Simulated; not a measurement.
What does this script print? It uses the DFT code, driven from Python.

Contents of `algeh4no.xyz`:
```text
8

N    -1.07480    1.90020   -0.18970
Al    0.20800    0.58550   -0.03650
O     1.29390   -0.43810    0.96760
Ge    0.56030   -1.79060    0.14130
H    -0.63620    2.85370   -0.08930
H    -1.45690    1.93400   -1.19210
H     1.47710   -2.50260   -0.84040
H    -0.27920   -2.59930    1.18330
```

Script `bde_algeh4no.py`:
```python
'''Cost of removing each kind of hydrogen from AlGeH4NO, fragments frozen.'''

from dataclasses import dataclass

import dft


@dataclass
class Settings:
    basis_set: str = 'cc-pVDZ'
    xc: str = 'R2SCAN0'


settings = Settings()


def total_energy(molecule, charge=0, unpaired=0):
    calc = (
        molecule.calculation()
        .basis(gaussian=settings.basis_set)
        .functional(settings.xc)
    )
    if charge:
        calc = calc.charge(charge)
    if unpaired:
        calc = calc.spin('collinear', total=unpaired)
    return calc.run().report['free_energy_ev']

def without(molecule, index):
    rest = dft.Crystal.molecule()
    for i, site in enumerate(molecule.cartesian_sites):
        if i != index:
            rest = rest.atom(site.symbol, site.position_ang)
    return rest

mol = dft.Crystal.molecule_from_extxyz('algeh4no.xyz')

whole = total_energy(mol, 0)
hydrogen = total_energy(dft.Crystal.molecule().atom('H', (0, 0, 0)), 0, 1)
print(f'E(molecule) = {whole:.5f} eV, E(H) = {hydrogen:.5f} eV')
for index in [5, 7]:
    radical = total_energy(without(mol, index), 0, 1)
    print(f'H{index}: homolysis {(radical + hydrogen - whole):.3f} eV')
    anion = total_energy(without(mol, index), -1)
    print(f'H{index}: loss of a proton {(anion - whole):.3f} eV')
```

Running `python bde_algeh4no.py` prints:
```text
E(molecule) = -66712.75868 eV, E(H) = -13.58463 eV
H5: homolysis 4.669 eV
H5: loss of a proton 16.262 eV
H7: homolysis 3.165 eV
H7: loss of a proton 16.162 eV
```

Caveats:
- Total energies depend on the basis set; only differences at equal settings carry meaning.
- The geometry is a force-field or estimated start, not a minimum of this method, and the basis set is short of its limit. All parts are taken at fixed geometry, without zero-point energy.
- The expectation value of S² is noticeably off S(S+1) in at least one run, so that state is spin-contaminated.
- Anions want diffuse functions, which this basis lacks.
- Wall time of the script: 77 s on 1 thread of Arm Neoverse V2, with other jobs on the host, peak memory 0.37 GiB.
